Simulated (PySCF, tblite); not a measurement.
**C6H9GeNO2: geometry, infrared bands and NMR shifts**

Wanted: the infrared bands and NMR shifts of C6H9GeNO2 (`Cc1cccc([O][GeH3])[n+]1[O-]`), by calculation.

Computed with tblite 0.8.0 and PySCF 2.14.0, with density-fitted response routines of our own, on a single molecule in the gas phase. Atoms are numbered from 0 throughout.

## (1) The starting structure

19 atoms, charge 0, multiplicity 1; geometry from: force field or distance geometry start.

Bonds of the start (Å): C0–C1 1.49, C1–C2 1.39, C2–C3 1.39, C3–C4 1.40, C4–C5 1.41, C5–O6 1.41, O6–Ge7 1.83, C5–N8 1.36, N8–O9 1.38, N8–C1 1.38, C0–H10 1.11, C0–H11 1.11, C0–H12 1.12, C2–H13 1.09, C3–H14 1.08, C4–H15 1.08, Ge7–H16 1.55, Ge7–H17 1.54, Ge7–H18 1.55.

## (2) Geometry optimisation with GFN2-xTB

What the job is given:

```
{"job": {"kind": "relax", "xc": "GFN2-xTB", "basis": "xTB"}, "charge": 0, "multiplicity": 1}
C     -3.045600    -0.722300     0.209700
C     -1.695200    -0.092600     0.090800
C     -1.551800     1.292700     0.026100
C     -0.294700     1.870500    -0.087500
C      0.832400     1.044000    -0.095200
C      0.676900    -0.351800    -0.026000
O      1.782900    -1.219700    -0.046500
Ge     3.530900    -0.706100    -0.164700
N     -0.566700    -0.888800     0.077000
O     -0.707700    -2.256200     0.157000
H     -3.123300    -1.307000     1.149500
H     -3.228000    -1.399500    -0.651000
H     -3.862400     0.049500     0.228100
H     -2.428200     1.938400     0.037800
H     -0.188300     2.946900    -0.137500
H      1.803600     1.510300    -0.169800
H      3.740000     0.072900    -1.487800
H      3.883200     0.191700     1.034700
H      4.432200    -1.963700    -0.152000
```

On the command line:

```
$ OMP_NUM_THREADS=1 python probes_run.py task.json out
```

This one command runs all jobs of the session in turn.

The log of the run:

```text
step      E/eV     max force
  0    -826.24567    4.216
  1    -826.59080    1.223
  2    -826.64669    0.848
  3    -826.71360    0.510
  4    -826.73477    0.437
  5    -826.75961    0.398
  6    -826.77872    0.374
  7    -826.80735    0.404
  8    -826.82694    0.315
  9    -826.84223    0.262
 10    -826.85264    0.301
 11    -826.86272    0.227
 12    -826.87077    0.257
 13    -826.87641    0.219
 14    -826.88061    0.201
 15    -826.88403    0.171
 16    -826.88656    0.101
 17    -826.88837    0.116
 18    -826.88988    0.113
 19    -826.89160    0.102
 20    -826.89380    0.157
 21    -826.89643    0.170
 22    -826.89887    0.118
 23    -826.90053    0.092
 24    -826.90156    0.067
 25    -826.90247    0.108
 26    -826.90359    0.120
 27    -826.90477    0.089
 28    -826.90563    0.078
 29    -826.90617    0.053
 30    -826.90666    0.047
 31    -826.90726    0.063
 32    -826.90789    0.065
 33    -826.90837    0.043
 34    -826.90877    0.047
 35    -826.90929    0.060
 36    -826.91009    0.075
 37    -826.91116    0.098
 38    -826.91213    0.087
 39    -826.91268    0.051
 40    -826.91291    0.033
 41    -826.91302    0.024
 42    -826.91309    0.018
 43    -826.91314    0.014
 44    -826.91316    0.011
 45    -826.91318    0.008
```

Along the way: (not every step is listed)

| step | energy from step 0 (eV) | largest force (eV/Å) |
| --- | --- | --- |
| 0 | 0.0000 | 4.2159 |
| 1 | -0.3451 | 1.2228 |
| 2 | -0.4010 | 0.8479 |
| 3 | -0.4679 | 0.5104 |
| 4 | -0.4891 | 0.4367 |
| 5 | -0.5139 | 0.3981 |
| 6 | -0.5331 | 0.3740 |
| 7 | -0.5617 | 0.4040 |
| 8 | -0.5813 | 0.3148 |
| 11 | -0.6170 | 0.2271 |
| 14 | -0.6349 | 0.2005 |
| 17 | -0.6427 | 0.1161 |
| 20 | -0.6481 | 0.1570 |
| 23 | -0.6549 | 0.0923 |
| 26 | -0.6579 | 0.1202 |
| 29 | -0.6605 | 0.0534 |
| 32 | -0.6622 | 0.0655 |
| 35 | -0.6636 | 0.0605 |
| 38 | -0.6665 | 0.0869 |
| 40 | -0.6672 | 0.0330 |
| 41 | -0.6673 | 0.0239 |
| 42 | -0.6674 | 0.0180 |
| 43 | -0.6675 | 0.0145 |
| 44 | -0.6675 | 0.0106 |
| 45 | -0.6675 | 0.0078 |

Close pairs (by a distance rule), those that changed most:

| bond | before (Å) | after (Å) | change (Å) |
| --- | --- | --- | --- |
| N8–O9 | 1.377 | 1.263 | -0.114 |
| C5–O6 | 1.406 | 1.334 | -0.072 |
| O6–Ge7 | 1.826 | 1.755 | -0.071 |
| Ge7–H18 | 1.547 | 1.483 | -0.064 |
| Ge7–H16 | 1.550 | 1.504 | -0.046 |
| C0–H12 | 1.124 | 1.085 | -0.039 |
| Ge7–H17 | 1.539 | 1.504 | -0.035 |
| C4–C5 | 1.406 | 1.379 | -0.027 |

The final coordinates are the input of the step that follows.

## (3) Vibrational analysis with GFN2-xTB

What the job is given:

```
{"job": {"kind": "ir", "xc": "GFN2-xTB", "basis": "xTB"}, "charge": 0, "multiplicity": 1}
C     -2.927460    -0.798373     0.207249
C     -1.648813    -0.043968     0.096448
C     -1.562495     1.330926     0.022219
C     -0.331055     1.954083    -0.080383
C      0.805607     1.163286    -0.105254
C      0.699770    -0.209346    -0.029420
O      1.724803    -1.062559    -0.044633
Ge     3.452874    -0.776849    -0.158296
N     -0.525375    -0.812456     0.070954
O     -0.608410    -2.070589     0.138901
H     -2.913326    -1.407163     1.111211
H     -3.014221    -1.490700    -0.630066
H     -3.779131    -0.126501     0.224339
H     -2.471458     1.910605     0.044444
H     -0.252763     3.027188    -0.139055
H      1.796251     1.592273    -0.185162
H      3.735427    -0.057224    -1.448163
H      3.875242     0.065899     1.013647
H      3.934728    -2.179282    -0.116443
```

The log of the run:

```text
mode    cm-1     km/mol
  1      36.7      3.10
  2      87.1      0.12
  3      89.7      1.91
  4     120.1      2.04
  5     145.4      1.34
  6     206.1     13.28
  7     217.0      0.38
  8     294.8      4.55
  9     303.3     11.52
 10     433.4     10.10
 11     491.3      0.32
 12     507.1      4.99
 13     527.0      0.10
 14     551.1     24.51
 15     574.9    105.14
 16     594.8     69.08
 17     635.1     99.70
 18     672.0      0.35
 19     730.0    312.25
 20     766.6     37.72
 21     779.9     11.93
 22     795.0    158.85
 23     819.5    158.24
 24     844.8     13.61
 25     861.1      1.41
 26     897.4      1.12
 27     973.7     51.69
 28    1031.4      9.11
 29    1051.4     86.79
 30    1116.4     12.48
 31    1163.0      1.96
 32    1223.3    103.23
 33    1242.6     64.02
 34    1276.1     40.45
 35    1354.7     72.24
 36    1398.3     18.20
 37    1438.5      4.67
 38    1450.4     67.20
 39    1462.9    186.75
 40    1501.3    278.48
 41    1526.9     24.39
 42    1603.6     22.70
 43    1933.2    109.91
 44    1991.1    508.42
 45    2133.5    281.87
 46    3002.0      5.17
 47    3024.9      3.08
 48    3043.5     39.30
 49    3067.5     17.57
 50    3103.1     11.75
 51    3115.4     21.31
```

Hardware: 1 thread of Arm Neoverse V1, shared host.

Which atoms move in the most intense modes:

| cm⁻¹ | km/mol | atoms |
| --- | --- | --- |
| 730 | 312.2 | H17 21 %, H16 21 %, H18 14 %, C3 14 % |
| 795 | 158.8 | H18 31 %, H14 16 %, H17 12 %, H16 12 % |
| 820 | 158.2 | H16 48 %, H17 48 % |
| 1463 | 186.8 | N8 32 %, C1 16 %, C5 12 %, O9 10 % |
| 1501 | 278.5 | C5 24 %, C4 15 %, C1 13 %, N8 12 % |
| 1933 | 109.9 | H17 49 %, H16 46 % |
| 1991 | 508.4 | H16 50 %, H17 48 % |
| 2134 | 281.9 | H18 94 % |

## (4) Nuclear shieldings: PBE0/pcSseg-1

The job, as its differences from that of step 3:

```diff
@@ -1,2 +1,2 @@
-{"job": {"kind": "ir", "xc": "GFN2-xTB", "basis": "xTB"}, "charge": 0, "multiplicity": 1}
+{"job": {"kind": "nmr", "xc": "PBE0", "basis": "pcSseg-1"}, "charge": 0, "multiplicity": 1}
 C     -2.927460    -0.798373     0.207249
```

Method: GIAO PBE0/pcSseg-1 NMR shielding, non-relativistic, gas phase.

The log of the run:

```text
coarse grid: 76224 points
cycle   1  E = -2514.9045993173  dE =  1.423e+00  |g| = 1.385e+00  |ddm| = 4.350e+00
cycle   2  E = -2513.7950861662  dE =  1.110e+00  |g| = 2.654e+00  |ddm| = 3.756e+00
cycle   3  E = -2515.0718387062  dE = -1.277e+00  |g| = 6.933e-01  |ddm| = 3.413e+00
cycle   4  E = -2515.1679264378  dE = -9.609e-02  |g| = 1.770e-01  |ddm| = 7.700e-01
cycle   5  E = -2515.1714068298  dE = -3.480e-03  |g| = 1.187e-01  |ddm| = 2.339e-01
cycle   6  E = -2515.1745854685  dE = -3.179e-03  |g| = 1.695e-02  |ddm| = 1.193e-01
cycle   7  E = -2515.1746355006  dE = -5.003e-05  |g| = 7.897e-03  |ddm| = 1.967e-02
cycle   8  E = -2515.1746481354  dE = -1.263e-05  |g| = 1.389e-03  |ddm| = 7.350e-03
cycle   9  E = -2515.1746485315  dE = -3.961e-07  |g| = 4.955e-04  |ddm| = 1.787e-03
final grid: 162048 points
cycle  10  E = -2515.1746702769  dE = -5.851e-09  |g| = 6.920e-04  |ddm| = 3.067e-03
cycle  11  E = -2515.1746701053  dE =  1.717e-07  |g| = 1.145e-03  |ddm| = 1.629e-03
cycle  12  E = -2515.1746703750  dE = -2.697e-07  |g| = 1.389e-04  |ddm| = 1.059e-03
cycle  13  E = -2515.1746703791  dE = -4.117e-09  |g| = 2.847e-05  |ddm| = 1.290e-04
cycle  14  E = -2515.1746703792  dE = -1.746e-10  |g| = 8.006e-06  |ddm| = 3.650e-05
converged SCF energy = -2515.1746703792

GIAO shielding tensors (ppm)
atom      isotropic    diamagn.    paramagn.     s11        s22        s33       span
  0 C      165.020     244.177     -79.157    157.541    157.685    179.834     22.293
  1 C       30.739     253.983    -223.244    -40.205      1.587    130.834    171.039
  2 C       64.237     257.754    -193.517    -37.814     69.876    160.648    198.461
  3 C       64.049     253.643    -189.594    -34.536     48.248    178.435    212.971
  4 C       75.952     261.382    -185.431    -11.387     75.704    163.537    174.924
  5 C       21.492     248.712    -227.220    -36.584     -0.091    101.149    137.733
  6 O      238.980     406.268    -167.288    132.424    263.119    321.397    188.973
  7 Ge    1418.708    2755.756   -1337.048   1312.783   1325.184   1618.157    305.374
  8 N      -51.163     324.910    -376.073   -141.055   -134.962    122.528    263.584
  9 O     -103.973     397.140    -501.113   -466.581   -109.720    264.383    730.964
 10 H       28.898      27.973       0.925     24.366     27.295     35.034     10.669
 11 H       28.906      27.966       0.941     24.385     27.280     35.053     10.668
 12 H       29.634      28.089       1.545     24.408     29.025     35.468     11.059
 13 H       24.642      32.353      -7.710     20.660     24.915     28.352      7.691
 14 H       24.845      31.400      -6.555     21.639     25.771     27.126      5.487
 15 H       25.179      33.774      -8.595     20.262     24.386     30.890     10.628
 16 H       26.478      28.383      -1.904     20.060     22.362     37.012     16.952
 17 H       26.475      28.376      -1.901     20.058     22.360     37.007     16.949
 18 H       26.579      28.206      -1.627     18.934     22.701     38.103     19.168
```

Wall time 71 s (1 thread of Arm Neoverse V1, shared host); peak memory 1.2 GiB.

Shifts follow as δ = σ(reference) − σ, with reference shieldings (ppm) from runs at the same level and on the same kind of geometry: 1H TMS 31.72, 13C TMS 186.9, 15N NH3 267.7, 17O H2O 336.1, 73Ge GeMe4 1331. The references are single molecules in the gas phase, so shifts against H2O, NH3, PH3, H3PO4 or CFCl3 are not on the usual liquid scales and can be off by tens of ppm. Atoms listed in one row are averaged.

| atoms | environment | σ (ppm) | δ (ppm) |
| --- | --- | --- | --- |
| C5 | aromatic carbon bearing oxygen | 21.5 | 165.4 |
| C1 | substituted aromatic carbon next to a ring nitrogen | 30.7 | 156.2 |
| C3 | aromatic CH | 64.0 | 122.9 |
| C2 | aromatic CH | 64.2 | 122.7 |
| C4 | aromatic CH | 76.0 | 111.0 |
| C0 | methyl carbon on an aromatic ring | 165.0 | 21.9 |
| H13 | hydrogen on an aromatic CH | 24.64 | 7.07 |
| H14 | hydrogen on an aromatic CH | 24.85 | 6.87 |
| H15 | hydrogen on an aromatic CH | 25.18 | 6.54 |
| H16, H17, H18 | hydrogen on a germanium bonded to O | 26.51 | 5.21 |
| H10, H11, H12 | hydrogen on a methyl carbon on an aromatic ring | 29.15 | 2.57 |
| O9 | oxygen bonded to N | -104.0 | 440.1 |
| O6 | oxygen bonded to C, Ge | 239.0 | 97.1 |
| Ge7 | germanium bonded to O, 3 H | 1419 | -88 |
| N8 | cationic ring nitrogen | -51.2 | 318.9 |

Charges from the same density, by scheme (e):

| atoms | Mulliken | IAO | Hirshfeld | ESP fit |
| --- | --- | --- | --- | --- |
| C0 | -0.12 | -0.43 | -0.12 | -0.56 |
| C1 | 0.10 | 0.08 | 0.05 | 0.32 |
| C2 | -0.17 | -0.19 | -0.07 | -0.44 |
| C3 | 0.03 | -0.16 | -0.06 | -0.08 |
| C4 | -0.32 | -0.22 | -0.08 | -0.44 |
| C5 | 0.67 | 0.27 | 0.12 | 0.43 |
| O6 | -0.67 | -0.52 | -0.20 | -0.39 |
| Ge7 | 0.51 | 0.74 | 0.42 | 0.46 |
| N8 | -0.27 | 0.25 | 0.10 | 0.24 |
| O9 | -0.45 | -0.53 | -0.29 | -0.50 |

Mayer bond orders: C0–C1 1.10, C1–C2 1.38, C2–C3 1.43, C3–C4 1.39, C4–C5 1.43, C5–O6 1.01, O6–Ge7 0.73, C5–N8 1.03, N8–O9 1.34, N8–C1 1.11.

Ring of atoms C1, C2, C3, C4, C5, N8: NICS(0) -7.6, NICS(1) -9.0, NICS(1)zz -20.8 ppm (means of both faces).

Orbitals, density, ELF and potential are computed afterwards from the orbital file.

Frontier orbitals at PBE0/pcSseg-1, with the share of their density that lies nearest to each atom:

| orbital | energy (eV) | lies on |
| --- | --- | --- |
| HOMO | -5.83 | O9 49 %; C3, C5 about 11 % each; N8 8 % |
| LUMO | -0.75 | C3 21 %; N8 19 %; O9 15 % |

ELF in a plane through or near 15 of the atoms.

Values, 10 rows by 14 columns:
```
0.00 0.00 0.00 0.00 0.00 0.00 0.00 0.00 0.00 0.00 0.00 0.00 0.00 0.00
0.00 0.00 0.00 0.00 0.00 0.00 0.00 0.00 0.00 0.00 0.00 0.00 0.00 0.00
0.00 0.00 0.50 0.73 0.01 0.00 0.11 0.30 0.21 0.00 0.00 0.00 0.00 0.00
0.00 0.29 1.00 1.00 0.04 0.63 0.17 0.34 0.86 0.06 0.38 0.04 0.00 0.00
0.00 0.03 0.41 0.55 0.21 0.61 0.32 0.23 0.54 0.78 0.18 0.87 0.05 0.00
0.00 0.01 0.22 0.31 0.20 0.10 0.78 0.06 0.76 0.59 0.28 0.98 0.03 0.00
0.00 0.00 0.02 0.05 0.12 1.00 0.20 0.34 0.60 0.93 0.97 0.00 0.00 0.00
0.00 0.00 0.00 0.00 0.07 0.68 0.06 0.99 0.31 0.31 0.82 0.00 0.00 0.00
0.00 0.00 0.00 0.00 0.00 0.00 0.11 0.98 0.43 0.00 0.00 0.00 0.00 0.00
0.00 0.00 0.00 0.00 0.00 0.00 0.00 0.00 0.00 0.00 0.00 0.00 0.00 0.00
```
The map spans 13.3 Å across and 11.2 Å up, centred on the molecule. Atoms in the plane (x, y in Å): C0 (2.9, 1.0), C1 (1.6, 0.1), C2 (1.6, -1.2), C3 (0.4, -1.9), C4 (-0.7, -1.2), C5 (-0.7, 0.2), O6 (-1.8, 1.0), Ge7 (-3.5, 0.6), N8 (0.5, 0.8), O9 (0.5, 2.1), H12 (3.8, 0.3), H13 (2.6, -1.8), H14 (0.4, -3.0), H15 (-1.7, -1.7), H18 (-4.1, 2.0).

log10 of the density (e/Å³) in the same plane.

Ten even steps from ' ' (-4.0) to '@' (1.6):
```
                                                        
                                                        
                                                        
        ........        ..::::::::..                    
    ..::------::::......--==++++==--::::::....          
    ::--==++++==--------==**####**========--::..        
  ..--==**##**++==++++++++##@@%%**++++++++==--::..      
  ..--==**####****######++**####**++**####++==--::      
  ..--==++##@@%%##%%@@%%**##%%%%##**##@@%%**++==::..    
  ..::==++##@@@@########%%########%%########**++--..    
  ..::--++++****++++++**####++**######++++++++==::..    
    ::--====++====++**##%%##****##%%##**====--::..      
    ..::--------==**####################++--::..        
        ..::::::==++******##%%##********++--::          
              ..::======++**####++========::..          
                ..::::--==++****++----::::..            
                      ..--======--::..                  
                        ..::::::::..                    
                                                        
                                                        
```
The map spans 13.3 Å across and 11.2 Å up, centred on the molecule. Atoms in the plane (x, y in Å): C0 (2.9, 1.0), C1 (1.6, 0.1), C2 (1.6, -1.2), C3 (0.4, -1.9), C4 (-0.7, -1.2), C5 (-0.7, 0.2), O6 (-1.8, 1.0), Ge7 (-3.5, 0.6), N8 (0.5, 0.8), O9 (0.5, 2.1), H12 (3.8, 0.3), H13 (2.6, -1.8), H14 (0.4, -3.0), H15 (-1.7, -1.7), H18 (-4.1, 2.0).

On the surface of density 0.002 e/bohr³ the electrostatic potential runs from -2.35 V near O9 to 1.66 V near H17.

## (5) Summary of results

| quantity | value |
| --- | --- |
| strongest single infrared mode (GFN2-xTB) | 1991 cm⁻¹, 508 km/mol |
| zero-point energy (GFN2-xTB) | 83.2 kcal/mol |
| 13C shifts against TMS (PBE0/pcSseg-1) | 165.4, 156.2, 122.9, 122.7, 111.0, 21.9 ppm |
| 1H shifts against TMS (PBE0/pcSseg-1, means over atoms taken as alike) | 7.07, 6.87, 6.54, 5.21, 2.57 ppm |
| 17O shifts against H2O (PBE0/pcSseg-1) | 440.1, 97.1 ppm |
| 73Ge shifts against GeMe4 (PBE0/pcSseg-1) | -88 ppm |
| 15N shifts against NH3 (PBE0/pcSseg-1) | 318.9 ppm |
| surface potential, least and greatest | -2.35 V and 1.66 V |

Relaxing lowered the energy by 0.668 eV in 45 steps; the close pair that moved most is N8–O9, from 1.377 to 1.263 Å. No mode is imaginary among the 51: a minimum at this level. The strongest single mode, at 1991 cm⁻¹, moves mainly H16 and H17. Unscaled tight-binding wavenumbers are off by several per cent, some by more. Its intensities can rank the bands wrongly. At PBE0/pcSseg-1: The widest tensor belongs to O9: span 731 ppm, with a paramagnetic part of -501 ppm. NICS(1)zz of -21 ppm above the planar ring from C1 marks a diatropic (aromatic) ring current. By nearest atom (PBE0/pcSseg-1), the HOMO sits on O9 49 %; C3, C5 about 11 % each and the LUMO on C3 21 %; N8 19 %. Spin-orbit coupling is left out, which matters for shieldings and couplings at and beside the heavy atoms.
